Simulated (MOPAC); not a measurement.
# GeHCl3 (SMILES [Cl][GeH]([Cl])[Cl]) at PM6-D3

We compute a structure relaxation of GeHCl3. 

Program for the calculation: MOPAC 23.2.5.

7 further runs of the same task are left out: 7 set aside as unsound or not needed.

## (1) Starting point

GeHCl3 has 5 atoms, charge 0, and is taken as a singlet. SMILES: `[Cl][GeH]([Cl])[Cl]`. All atoms were displaced at random from a relaxed shape. The run starts from this shape.

Bond lengths: Cl1–Ge2 2.129 Å, Ge2–Cl3 2.137 Å, Ge2–Cl4 2.134 Å, Ge2–H5 1.527 Å. Angles: Cl1–Ge2–Cl3 108.3°, Cl1–Ge2–Cl4 109.9°, Cl3–Ge2–Cl4 107.1°, Cl1–Ge2–H5 110.9°, Cl3–Ge2–H5 110.0°, Cl4–Ge2–H5 110.5°.

## (2) A structure relaxation at PM6-D3

input.mop

```
PM6-D3 CYCLES=300 EF MULLIK DISP GRADIENTS SINGLET GNORM=0.01 AUX(PRECISION=6) THREADS=1
Cl3GeH charge 0

Cl -1.177586 1 -0.013360 1 1.704604 1
Ge 0.093374 1 0.100403 1 0.000731 1
Cl 1.112286 1 -1.767094 1 -0.201600 1
Cl -1.077323 1 0.372806 1 -1.762744 1
H 1.104912 1 1.234746 1 0.151694 1
```

On the command line:

```sh
mopac input.mop
```

input.out:

```text
MOPAC v23.2.5
PM6-D3 CALCULATION RESULTS

 *  PM6-D3     - CORRECT DISPERSION USING D3 METHOD
 *  SINGLET    - SPIN STATE DEFINED AS A SINGLET
 *  EF         - USE EF ROUTINE FOR MINIMUM SEARCH
 *  THREADS=1  - MULTI-THREADING NOT USED
 *  CYCLES=    - DO A MAXIMUM OF 300 STEPS
 *  GNORM      - EXIT WHEN GRADIENT NORM DROPS BELOW 0.010
 *  AUX        - OUTPUT AUXILIARY INFORMATION
 *  GRADIENTS  - ALL GRADIENTS TO BE PRINTED
 *  DISP       - PRINT DISPERSION AND HYDROGEN BOND ENERGIES
 *  MULLIK     - THE MULLIKEN ANALYSIS TO BE PERFORMED
PM6-D3 CYCLES=300 EF MULLIK DISP GRADIENTS SINGLET GNORM=0.01 AUX(PRECISION=6) THREADS=1
 Cl3GeH charge 0

   ATOM   CHEMICAL          X               Y               Z
  NUMBER   SYMBOL      (ANGSTROMS)     (ANGSTROMS)     (ANGSTROMS)

     1      Cl         -1.17758600  *  -0.01336000  *   1.70460400  *
     2      Ge          0.09337400  *   0.10040300  *   0.00073100  *
     3      Cl          1.11228600  *  -1.76709400  *  -0.20160000  *
     4      Cl         -1.07732300  *   0.37280600  *  -1.76274400  *
     5       H          1.10491200  *   1.23474600  *   0.15169400  *

          CARTESIAN COORDINATES

    NO.       ATOM           X           Y           Z

     1        Cl         -1.1776     -0.0134      1.7046
     2        Ge          0.0934      0.1004      0.0007
     3        Cl          1.1123     -1.7671     -0.2016
     4        Cl         -1.0773      0.3728     -1.7627
     5         H          1.1049      1.2347      0.1517

           Empirical Formula: H Cl3 Ge  =     5 atoms

      MOLECULAR POINT GROUP   :   C1

 SINGLET STATE CALCULATION

      RHF CALCULATION, NO. OF DOUBLY OCCUPIED LEVELS = 13

          Geometry optimization using EF

          DIAGONAL MATRIX USED AS START HESSIAN

 CYCLE:     1 TIME:   0.008 TIME LEFT:  2.00D  GRAD.:    28.889 HEAT: -89.32955
 CYCLE:     2 TIME:   0.004 TIME LEFT:  2.00D  GRAD.:     9.222 HEAT: -89.77788
 CYCLE:     3 TIME:   0.000 TIME LEFT:  2.00D  GRAD.:     4.259 HEAT: -89.84470
 CYCLE:     4 TIME:   0.004 TIME LEFT:  2.00D  GRAD.:     3.504 HEAT: -89.86428
 CYCLE:     5 TIME:   0.004 TIME LEFT:  2.00D  GRAD.:     2.929 HEAT: -89.89073
 CYCLE:     6 TIME:   0.004 TIME LEFT:  2.00D  GRAD.:     1.089 HEAT: -89.91167
 CYCLE:     7 TIME:   0.004 TIME LEFT:  2.00D  GRAD.:     0.440 HEAT: -89.91304
 CYCLE:     8 TIME:   0.000 TIME LEFT:  2.00D  GRAD.:     0.373 HEAT: -89.91356
 CYCLE:     9 TIME:   0.004 TIME LEFT:  2.00D  GRAD.:     0.311 HEAT: -89.91407
 CYCLE:    10 TIME:   0.004 TIME LEFT:  2.00D  GRAD.:     0.176 HEAT: -89.91422
 CYCLE:    11 TIME:   0.004 TIME LEFT:  2.00D  GRAD.:     0.143 HEAT: -89.91426
 CYCLE:    12 TIME:   0.000 TIME LEFT:  2.00D  GRAD.:     0.164 HEAT: -89.91431
 CYCLE:    13 TIME:   0.004 TIME LEFT:  2.00D  GRAD.:     0.183 HEAT: -89.91438
 CYCLE:    14 TIME:   0.004 TIME LEFT:  2.00D  GRAD.:     0.107 HEAT: -89.91443
 CYCLE:    15 TIME:   0.004 TIME LEFT:  2.00D  GRAD.:     0.054 HEAT: -89.91444
 CYCLE:    16 TIME:   0.004 TIME LEFT:  2.00D  GRAD.:     0.044 HEAT: -89.91444
 CYCLE:    17 TIME:   0.004 TIME LEFT:  2.00D  GRAD.:     0.052 HEAT: -89.91445
 CYCLE:    18 TIME:   0.000 TIME LEFT:  2.00D  GRAD.:     0.055 HEAT: -89.91446
 CYCLE:    19 TIME:   0.004 TIME LEFT:  2.00D  GRAD.:     0.028 HEAT: -89.91447
 CYCLE:    20 TIME:   0.004 TIME LEFT:  2.00D  GRAD.:     0.018 HEAT: -89.91447
 CYCLE:    21 TIME:   0.004 TIME LEFT:  2.00D  GRAD.:     0.010 HEAT: -89.91447
 CYCLE:    22 TIME:   0.004 TIME LEFT:  2.00D  GRAD.:     0.010 HEAT: -89.91447

     GRADIENT =  0.00996 IS LESS THAN CUTOFF =  0.01000

 -------------------------------------------------------------------------------
 PM6-D3 CYCLES=300 EF MULLIK DISP GRADIENTS SINGLET GNORM=0.01 AUX(PRECISION=6) THREADS=1
 Cl3GeH charge 0

     GEOMETRY OPTIMISED USING EIGENVECTOR FOLLOWING (EF).
     SCF FIELD WAS ACHIEVED

                              PM6-D3 CALCULATION

          FINAL HEAT OF FORMATION =        -89.91447 KCAL/MOL =    -376.20213 KJ/MOL

          TOTAL ENERGY            =     -19841.03294 KCAL/MOL = ELECTRONIC ENERGY + CORE-CORE REPULSION
          ENERGY OF ATOMS         =      19752.73144 KCAL/MOL
                              SUM =        -88.30151 KCAL/MOL
          DISPERSION ENERGY       =         -1.58813 KCAL/MOL
          H-BOND ENERGY           =         -0.02483 KCAL/MOL
                              SUM =        -89.91447 KCAL/MOL = FINAL HEAT OF FORMATION

          TOTAL ENERGY            =       -860.38862 EV
          ELECTRONIC ENERGY       =      -2026.56246 EV
          CORE-CORE REPULSION     =       1166.17384 EV
          COSMO AREA              =        132.59 SQUARE ANGSTROMS
          COSMO VOLUME            =        125.45 CUBIC ANGSTROMS

          GRADIENT NORM           =          0.00996          =       0.00446 PER ATOM
          IONIZATION POTENTIAL    =         11.406122 EV
          HOMO LUMO ENERGIES (EV) =        -11.406 -1.369
          NO. OF FILLED LEVELS    =         13
          MOLECULAR WEIGHT        =        179.9569         POINT GROUP:  C3v

          MOLECULAR DIMENSIONS (Angstroms)

            Atom       Atom       Distance
           Cl     4   Cl     1     3.42951
           Cl     3    H     5     3.02184
            H     5   Cl     1     2.24339

          SCF CALCULATIONS        =         23

          WALL-CLOCK TIME         =      0.082 SECONDS
          COMPUTATION TIME        =      0.060 SECONDS

       FINAL  POINT  AND  DERIVATIVES

   PARAMETER     ATOM    TYPE            VALUE        GRADIENT
      1          1 Cl    CARTESIAN X    -1.190271     -0.004519  KCAL/ANGSTROM
      2          1 Cl    CARTESIAN Y    -0.026677     -0.004956  KCAL/ANGSTROM
      3          1 Cl    CARTESIAN Z     1.671715     -0.002116  KCAL/ANGSTROM
      4          2 Ge    CARTESIAN X     0.127334     -0.001861  KCAL/ANGSTROM
      5          2 Ge    CARTESIAN Y     0.120361      0.001975  KCAL/ANGSTROM
      6          2 Ge    CARTESIAN Z    -0.002333      0.001576  KCAL/ANGSTROM
      7          3 Cl    CARTESIAN X     1.097966      0.002918  KCAL/ANGSTROM
      8          3 Cl    CARTESIAN Y    -1.772185      0.003743  KCAL/ANGSTROM
      9          3 Cl    CARTESIAN Z    -0.192715      0.000892  KCAL/ANGSTROM
     10          4 Cl    CARTESIAN X    -1.097881      0.003268  KCAL/ANGSTROM
     11          4 Cl    CARTESIAN Y     0.363454     -0.001425  KCAL/ANGSTROM
     12          4 Cl    CARTESIAN Z    -1.734276     -0.001481  KCAL/ANGSTROM
     13          5  H    CARTESIAN X     1.098799      0.000193  KCAL/ANGSTROM
     14          5  H    CARTESIAN Y     1.230020      0.000662  KCAL/ANGSTROM
     15          5  H    CARTESIAN Z     0.151229      0.001128  KCAL/ANGSTROM

   ATOM   CHEMICAL          X               Y               Z
  NUMBER   SYMBOL      (ANGSTROMS)     (ANGSTROMS)     (ANGSTROMS)

     1      Cl         -1.19027070  *  -0.02667715  *   1.67171450  *
     2      Ge          0.12733386  *   0.12036051  *  -0.00233329  *
     3      Cl          1.09796644  *  -1.77218516  *  -0.19271537  *
     4      Cl         -1.09788147  *   0.36345378  *  -1.73427605  *
     5       H          1.09879888  *   1.23002000  *   0.15122927  *

                             CARTESIAN COORDINATES

   1   Cl       -1.190270703    -0.026677147     1.671714502
   2   Ge        0.127333862     0.120360512    -0.002333291
   3   Cl        1.097966444    -1.772185159    -0.192715372
   4   Cl       -1.097881470     0.363453777    -1.734276051
   5    H        1.098798882     1.230020001     0.151229270

           Empirical Formula: H Cl3 Ge  =     5 atoms

      MOLECULAR POINT GROUP   :   C3v

                  EIGENVALUES
 -27.17801 -26.75325 -26.75305 -20.10958 -14.72053 -14.59637 -14.59581 -11.93241
 -11.93226 -11.71161 -11.66861 -11.66844 -11.40612  -1.36907  -1.26461  -1.26441
   1.49668  88.51648  88.67110  88.93445  88.93497  89.48377  89.48419  89.72997
  89.78758  89.78816  90.16987  90.17004  90.23424  90.55699  90.55779  90.82460

              NET ATOMIC CHARGES AND DIPOLE CONTRIBUTIONS

  ATOM NO.   TYPE          CHARGE      No. of ELECS.   s-Pop       p-Pop       d-Pop
    1         Cl          -0.272441        7.2724     1.99696     5.27216     0.00332
    2         Ge           0.755632        3.2444     1.16661     2.07776
    3         Cl          -0.272440        7.2724     1.99696     5.27216     0.00332
    4         Cl          -0.272392        7.2724     1.99696     5.27212     0.00332
    5          H           0.061641        0.9384     0.93836
 DIPOLE           X         Y         Z       TOTAL
 POINT-CHG.     2.345     2.679     0.370     3.580
 HYBRID        -0.503    -0.575    -0.080     0.768
 SUM            1.841     2.105     0.290     2.811

          ATOMIC ORBITAL ELECTRON POPULATIONS

     Atom    s        px        py        pz      x^2-y^2     xz        z^2       yz        xy
    1 Cl   1.99696   1.73566   1.96227   1.57423   0.00035   0.00171   0.00075   0.00028   0.00023
    2 Ge   1.16661   0.70910   0.73167   0.63699
    3 Cl   1.99696   1.82898   1.49486   1.94832   0.00091   0.00017   0.00059   0.00036   0.00129
    4 Cl   1.99696   1.76670   1.95459   1.55082   0.00028   0.00162   0.00088   0.00032   0.00022
    5  H   0.93836

           MULLIKEN POPULATION ANALYSIS

        MULLIKEN POPULATIONS AND CHARGES

      NO.  ATOM   POPULATION      CHARGE
        1   Cl     7.235867     -0.235867
        2   Ge     3.393353      0.606647
        3   Cl     7.235865     -0.235865
        4   Cl     7.235828     -0.235828
        5    H     0.899088      0.100912

          Chemical-Potential Equalization

          Energy                    =                  NaN   kcal/mol
          Pot(1)                    =                  NaN   eV
          Dipole correction(1)      =                  NaN   au

 *                    *
 * JOB ENDED NORMALLY *
 *                    *

 TOTAL JOB TIME:             0.08 SECONDS

 == MOPAC DONE ==
```

Run time: 0.1 s. Hardware: 1 thread of Arm Neoverse V2, shared host.

Step by step:

| step | energy from the first frame kept (eV) | largest force (eV/Å) |
| --- | --- | --- |
| 0 | 0.0000 | 0.9585 |
| 1 | -0.0194 | 0.2823 |
| 2 | -0.0223 | 0.1397 |
| 3 | -0.0232 | 0.1133 |
| 4 | -0.0243 | 0.0860 |
| 5 | -0.0252 | 0.0271 |
| 6 | -0.0253 | 0.0125 |
| 7 | -0.0253 | 0.0099 |
| 8 | -0.0253 | 0.0097 |
| 9 | -0.0254 | 0.0048 |
| 10 | -0.0254 | 0.0043 |
| 11 | -0.0254 | 0.0049 |
| 12 | -0.0254 | 0.0058 |
| 13 | -0.0254 | 0.0036 |
| 14 | -0.0254 | 0.0017 |
| 15 | -0.0254 | 0.0011 |
| 16 | -0.0254 | 0.0016 |
| 17 | -0.0254 | 0.0017 |
| 18 | -0.0254 | 0.0009 |
| 19 | -0.0254 | 0.0006 |
| 20 | -0.0254 | 0.0003 |
| 21 | -0.0254 | 0.0003 |

After the run. Bond lengths: Cl1–Ge2 2.135 Å, Ge2–Cl3 2.135 Å, Ge2–Cl4 2.135 Å, Ge2–H5 1.483 Å. Angles: Cl1–Ge2–Cl3 106.8°, Cl1–Ge2–Cl4 106.8°, Cl3–Ge2–Cl4 106.8°, Cl1–Ge2–H5 112.0°, Cl3–Ge2–H5 112.0°, Cl4–Ge2–H5 112.0°.

## (3) Results

At PM6-D3:

| quantity | value |
| --- | --- |
| total energy at the end | -31.61870 Eh |
| dipole moment | 2.81 D |
| HOMO energy | -11.41 eV |
| LUMO energy | -1.37 eV |
| HOMO–LUMO gap | 10.04 eV |
| dispersion energy | -6.64 kJ/mol |
| heat of formation | -89.9 kcal/mol |

What this shows: At the final geometry: Bond lengths: Cl1–Ge2 2.135 Å, Ge2–Cl3 2.135 Å, Ge2–Cl4 2.135 Å, Ge2–H5 1.483 Å. Angles: Cl1–Ge2–Cl3 106.8°, Cl1–Ge2–Cl4 106.8°, Cl3–Ge2–Cl4 106.8°, Cl1–Ge2–H5 112.0°, Cl3–Ge2–H5 112.0°, Cl4–Ge2–H5 112.0°. The optimisation took 21 steps and changed the energy by -0.025 eV.
